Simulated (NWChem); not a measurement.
# the pair CH2AlNO···BClF2: a chain of runs

Wanted: the energy (singlet CH2AlBClF2NO, SVWN5/def2-SVP), then a single-point energy (singlet CH2AlNO, SVWN5/def2-SVP), then the energy (singlet BClF2, SVWN5/def2-SVP), then the energy (singlet CH2AlNO, SVWN5/def2-SVP), then a single-point energy (singlet BClF2, SVWN5/def2-SVP) of CH2AlBClF2NO and its partners. 

Program for the calculation: NWChem 7.3.0.

## Step 1: The molecule

CH2AlBClF2NO has 10 atoms, charge 0, and is taken as a singlet. The two molecules were placed rigidly side by side, at 1.1 times their contact distance; the pair isn't optimised.

Bond lengths: O1–C2 1.166 Å, C2–N3 1.196 Å, N3–Al4 1.770 Å, F7–B8 1.310 Å, B8–F9 1.310 Å, B8–Cl10 1.740 Å, Al4–H5 1.575 Å, Al4–H6 1.575 Å. Angles: O1–C2–N3 180.0°, C2–N3–Al4 179.7°, F7–B8–F9 119.0°, F7–B8–Cl10 120.5°, F9–B8–Cl10 120.5°, N3–Al4–H5 117.5°, N3–Al4–H6 117.5°, H5–Al4–H6 125.0°.

## Step 2: A single-point energy at SVWN5/def2-SVP (run 1)

Input file sp.nw:

```
START sp
memory stack 880 mb heap 220 mb global 1100 mb
charge 0

GEOMETRY noautosym nocenter noautoz
   O     1.695300   -2.136000    0.973980
   C     1.012700   -1.277000    0.580180
   N     0.312600   -0.396200    0.175980
   Al   -0.723100    0.911500   -0.414820
   H    -1.270800    0.796500   -1.887120
   H    -1.026700    2.101200    0.571780
   F     0.226950    5.765720    2.839850
   B    -0.952890    5.204300    2.940260
   F    -1.520140    4.720820    1.862630
   Cl   -1.753990    5.102670    4.481170
END

BASIS spherical bse
   O library def2-SVP
   C library def2-SVP
   N library def2-SVP
   Al library def2-SVP
   H library def2-SVP
   F library def2-SVP
   B library def2-SVP
   Cl library def2-SVP
END

DFT
   xc slater vwn_5
   grid fine
   convergence energy 1e-08
   maxiter 100
   mulliken
   print low
END

TASK dft energy
```

The run is started by

```console
$ nwchem sp.nw > sp.out
```

What it wrote:

```text
[...]
 d= 0,ls=0.0,diis     1  -1090.4993733490 -1.47D+03  1.78D-02  2.57D+00     1.0
[...]
 d= 0,ls=0.0,diis    12  -1090.7420802672 -6.85D-09  1.88D-07  1.46D-09     8.2
         Total DFT energy =    -1090.742080267242
      One electron energy =    -2271.397033985982
           Coulomb energy =      887.752031701817
    Exchange-Corr. energy =      -88.081883829892
 Nuclear repulsion energy =      380.984805846816
[...]
      Total Density - Mulliken Population Analysis
     ---------------------------------------------
    Atom       Charge   Shell Charges
 -----------   ------   -------------------------------------------------------
    1 O    8     8.08   1.99  1.11  0.59  2.84  1.55  0.02
    2 C    6     6.03   1.98  0.94  0.15  2.07  0.78  0.11
    3 N    7     7.12   1.98  0.99  0.39  2.47  1.27  0.02
    4 Al  13    12.53   2.00  1.98  1.00  0.11  5.91  0.91  0.46  0.17
    5 H    1     1.12   0.68  0.43  0.01
    6 H    1     1.12   0.68  0.44  0.01
    7 F    9     9.02   1.99  1.12  0.72  3.36  1.82  0.01
    8 B    5     4.94   1.98  0.74  0.00  1.59  0.35  0.27
    9 F    9     9.01   1.99  1.12  0.72  3.36  1.81  0.01
   10 Cl  17    17.03   2.00  1.98  1.29  0.63  5.92  2.19  3.01  0.02
[...]
```

Wall time 9 s (1 thread of AMD EPYC 9R45 (Zen 5), shared host); peak memory 0.13 GiB.

## Step 3: CH2AlNO: the energy at SVWN5/def2-SVP (run 2)

Input file ch2alno.nw:

```
start ch2alno
title "CH2AlNO energy"
memory 2200 mb

geometry units angstroms noautosym nocenter noautoz
O        1.695300      -2.136000       0.973980
C        1.012700      -1.277000       0.580180
N        0.312600      -0.396200       0.175980
Al      -0.723100       0.911500      -0.414820
H       -1.270800       0.796500      -1.887120
H       -1.026700       2.101200       0.571780
end

basis "ao basis" spherical bse
* library def2-SVP
end

dft
xc slater vwn_5
mult 1
grid fine
convergence energy 1e-08
iterations 100
mulliken
print low
end

task dft
```

The run is started by

```console
$ nwchem ch2alno.nw > ch2alno.out
```

What it wrote:

```text
[...]
 d= 0,ls=0.0,diis     1   -409.0508307557 -5.31D+02  2.35D-02  1.22D+00     0.4
[...]
 d= 0,ls=0.0,diis    12   -409.1710797205 -2.08D-09  1.89D-07  1.12D-10     2.6
         Total DFT energy =     -409.171079720468
      One electron energy =     -809.020872831480
           Coulomb energy =      315.526629005052
    Exchange-Corr. energy =      -37.857303113752
 Nuclear repulsion energy =      122.180467219712
[...]
      Total Density - Mulliken Population Analysis
     ---------------------------------------------
    Atom       Charge   Shell Charges
 -----------   ------   -------------------------------------------------------
    1 O    8     8.08   1.99  1.11  0.59  2.84  1.55  0.02
    2 C    6     6.03   1.98  0.94  0.15  2.07  0.78  0.11
    3 N    7     7.12   1.98  0.99  0.39  2.47  1.27  0.02
    4 Al  13    12.53   2.00  1.98  1.00  0.11  5.91  0.91  0.46  0.17
    5 H    1     1.12   0.68  0.43  0.01
    6 H    1     1.12   0.68  0.43  0.01
[...]
```

Wall time 3.3 s (1 thread of AMD EPYC 9R45 (Zen 5), shared host); peak memory 0.12 GiB.

## Step 4: BClF2: the energy at SVWN5/def2-SVP (run 3)

Input file bclf2.nw:

```
start bclf2
title "BClF2 SVWN5"
memory total 2200 mb

geometry units angstroms noautosym nocenter noautoz
F      0.226950     5.765720     2.839850
B     -0.952890     5.204300     2.940260
F     -1.520140     4.720820     1.862630
Cl    -1.753990     5.102670     4.481170
end

basis spherical bse
* library def2-SVP
end

dft
xc slater vwn_5
mult 1
grid fine
convergence energy 1e-08
iterations 100
mulliken
print low
end

task dft energy
```

The run is started by

```console
$ nwchem bclf2.nw > bclf2.out
```

What it wrote:

```text
[...]
 d= 0,ls=0.0,diis     1   -681.4474379888 -8.24D+02  2.69D-02  1.35D+00     0.2
[...]
 d= 0,ls=0.0,diis     8   -681.5698189952  7.24D-09  9.00D-06  9.84D-07     1.1
         Total DFT energy =     -681.569818995210
      One electron energy =    -1229.061918540436
           Coulomb energy =      455.581766849801
    Exchange-Corr. energy =      -50.225905582272
 Nuclear repulsion energy =      142.136238277697
[...]
      Total Density - Mulliken Population Analysis
     ---------------------------------------------
    Atom       Charge   Shell Charges
 -----------   ------   -------------------------------------------------------
    1 F    9     9.02   1.99  1.12  0.72  3.36  1.82  0.01
    2 B    5     4.94   1.98  0.74  0.00  1.59  0.35  0.27
    3 F    9     9.02   1.99  1.12  0.72  3.36  1.82  0.01
    4 Cl  17    17.03   2.00  1.98  1.29  0.63  5.92  2.19  3.01  0.02
[...]
```

Wall time 1.6 s (1 thread of AMD EPYC 9R45 (Zen 5), shared host); peak memory 0.12 GiB.

## Step 5: CH2AlNO among ghost functions: a single-point energy at SVWN5/def2-SVP (with ghost functions) (run 4)

Input file geom.nw:

```
start geom
memory stack 880 mb heap 220 mb global 1100 mb
charge 0
geometry noautosym nocenter noautoz
  O      1.695300    -2.136000     0.973980
  C      1.012700    -1.277000     0.580180
  N      0.312600    -0.396200     0.175980
  Al    -0.723100     0.911500    -0.414820
  H     -1.270800     0.796500    -1.887120
  H     -1.026700     2.101200     0.571780
  bqF      0.226950     5.765720     2.839850
  bqB     -0.952890     5.204300     2.940260
  bqF     -1.520140     4.720820     1.862630
  bqCl    -1.753990     5.102670     4.481170
end
basis "ao basis" spherical bse
  O library def2-SVP
  C library def2-SVP
  N library def2-SVP
  Al library def2-SVP
  H library def2-SVP
  bqF library F def2-SVP
  bqB library B def2-SVP
  bqCl library Cl def2-SVP
end
dft
  xc slater vwn_5
  grid fine
  convergence energy 1e-08
  iterations 100
  mulliken
  noprint "final vectors analysis"
end
task dft energy
```

The run is started by

```console
$ nwchem geom.nw > geom.out
```

What it wrote:

```text
[...]
          Wavefunction type:  closed shell.
          No. of atoms     :    10
          No. of electrons :    36
[...]
          Charge           :     0
          Spin multiplicity:     1
[...]
          AO basis - number of functions:   130
[...]
              XC Information
              --------------
                        Slater Exchange Functional  1.000 local
                      VWN V Correlation Functional  1.000 local
[...]
 d= 0,ls=0.0,diis     1   -409.0508990107 -5.31D+02  1.27D-02  1.22D+00     0.9
[...]
 d= 0,ls=0.0,diis    12   -409.1711612203 -2.09D-09  1.02D-07  1.12D-10     7.6
         Total DFT energy =     -409.171161220293
      One electron energy =     -809.017518387618
           Coulomb energy =      315.522848868078
    Exchange-Corr. energy =      -37.856958920465
 Nuclear repulsion energy =      122.180467219712
[...]
      Total Density - Mulliken Population Analysis
     ---------------------------------------------
    Atom       Charge   Shell Charges
 -----------   ------   -------------------------------------------------------
    1 O    8     8.08   1.99  1.11  0.59  2.84  1.54  0.02
    2 C    6     6.03   1.98  0.94  0.15  2.07  0.78  0.11
    3 N    7     7.12   1.98  0.99  0.39  2.47  1.27  0.02
    4 Al  13    12.53   2.00  1.98  1.00  0.11  5.91  0.91  0.46  0.17
    5 H    1     1.12   0.68  0.43  0.01
    6 H    1     1.12   0.68  0.43  0.01
    7 X    0    -0.00  -0.00  0.00 -0.00 -0.00 -0.00 -0.00
    8 X    0     0.00   0.00 -0.00  0.00 -0.00  0.00  0.00
    9 X    0    -0.00  -0.00  0.00 -0.00  0.00 -0.00 -0.00
   10 X    0    -0.00  -0.00 -0.00  0.00 -0.00 -0.00  0.00 -0.00 -0.00
[...]
```

It took 8.1 s on 1 thread of AMD EPYC 9R45 (Zen 5), shared host; peak memory 0.13 GiB.

## Step 6: BClF2 among ghost functions: a single-point energy at SVWN5/def2-SVP (with ghost functions) (run 5)

Input file mymol.nw:

```
start mymol
title "BClF2"
memory total 2200 mb
charge 0

geometry units angstroms noautosym nocenter noautoz
  F        0.226950       5.765720       2.839850
  B       -0.952890       5.204300       2.940260
  F       -1.520140       4.720820       1.862630
  Cl      -1.753990       5.102670       4.481170
  bqO      1.695300    -2.136000     0.973980
  bqC      1.012700    -1.277000     0.580180
  bqN      0.312600    -0.396200     0.175980
  bqAl    -0.723100     0.911500    -0.414820
  bqH     -1.270800     0.796500    -1.887120
  bqH     -1.026700     2.101200     0.571780
end

basis "ao basis" spherical bse
  F library def2-SVP
  B library def2-SVP
  Cl library def2-SVP
  bqO library O def2-SVP
  bqC library C def2-SVP
  bqN library N def2-SVP
  bqAl library Al def2-SVP
  bqH library H def2-SVP
end

dft
  xc slater vwn_5
  grid fine
  convergence energy 1e-08
  iterations 100
  mulliken
  print low
end

task dft energy
```

The run is started by

```console
$ nwchem mymol.nw > mymol.out
```

What it wrote:

```text
[...]
 d= 0,ls=0.0,diis     1   -681.4479870706 -8.24D+02  1.24D-02  1.35D+00     0.9
[...]
 d= 0,ls=0.0,diis    11   -681.5703988755 -8.62D-11  5.84D-08  1.64D-10     6.6
         Total DFT energy =     -681.570398875490
      One electron energy =    -1229.040352464278
           Coulomb energy =      455.557670997535
    Exchange-Corr. energy =      -50.223955686444
 Nuclear repulsion energy =      142.136238277697
[...]
      Total Density - Mulliken Population Analysis
     ---------------------------------------------
    Atom       Charge   Shell Charges
 -----------   ------   -------------------------------------------------------
    1 F    9     9.01   1.99  1.12  0.72  3.36  1.82  0.01
    2 B    5     4.93   1.98  0.74  0.00  1.59  0.35  0.27
    3 F    9     9.01   1.99  1.12  0.72  3.36  1.82  0.01
    4 Cl  17    17.03   2.00  1.98  1.29  0.63  5.92  2.19  3.00  0.02
    5 X    0    -0.00  -0.00 -0.00 -0.00 -0.00 -0.00 -0.00
    6 X    0     0.00  -0.00 -0.00  0.00 -0.00  0.00 -0.00
    7 X    0     0.00  -0.00 -0.00 -0.00 -0.00  0.00  0.00
    8 X    0    -0.00  -0.00 -0.00 -0.00 -0.00 -0.00 -0.00 -0.00 -0.00
    9 X    0    -0.00  -0.00 -0.00 -0.00
   10 X    0     0.01  -0.00  0.01 -0.00
[...]
```

Run time: 7.2 s. Hardware: 1 thread of AMD EPYC 9R45 (Zen 5), shared host; peak memory 0.13 GiB.

## Step 7: What came out

| quantity | value |
| --- | --- |
| run 1, SVWN5/def2-SVP: total energy | -1090.74208 Eh |
| CH2AlNO: total energy | -409.17108 Eh |
| BClF2: total energy | -681.56982 Eh |
| CH2AlNO among ghost functions: total energy | -409.17116 Eh |
| CH2AlNO among ghost functions: dipole moment | 1.68 D |
| BClF2 among ghost functions: total energy | -681.57040 Eh |
| interaction energy of the rigid parts CH2AlNO and BClF2 (parts in their own basis; closest atoms 2.96 Å apart) | -0.032 eV |
| interaction energy of the rigid parts CH2AlNO and BClF2 (parts in the whole basis, counterpoise; closest atoms 2.96 Å apart) | -0.014 eV |

In words: The interaction energy of the rigid parts CH2AlNO and BClF2 (parts in their own basis; closest atoms 2.96 Å apart) is −0.03 eV (−3.1 kJ/mol): the parts attract. Without counterpoise this holds the superposition error of the basis. The interaction energy of the rigid parts CH2AlNO and BClF2 (parts in the whole basis, counterpoise; closest atoms 2.96 Å apart) is −0.01 eV (−1.4 kJ/mol). The basis-set superposition error is 1.7 kJ/mol.
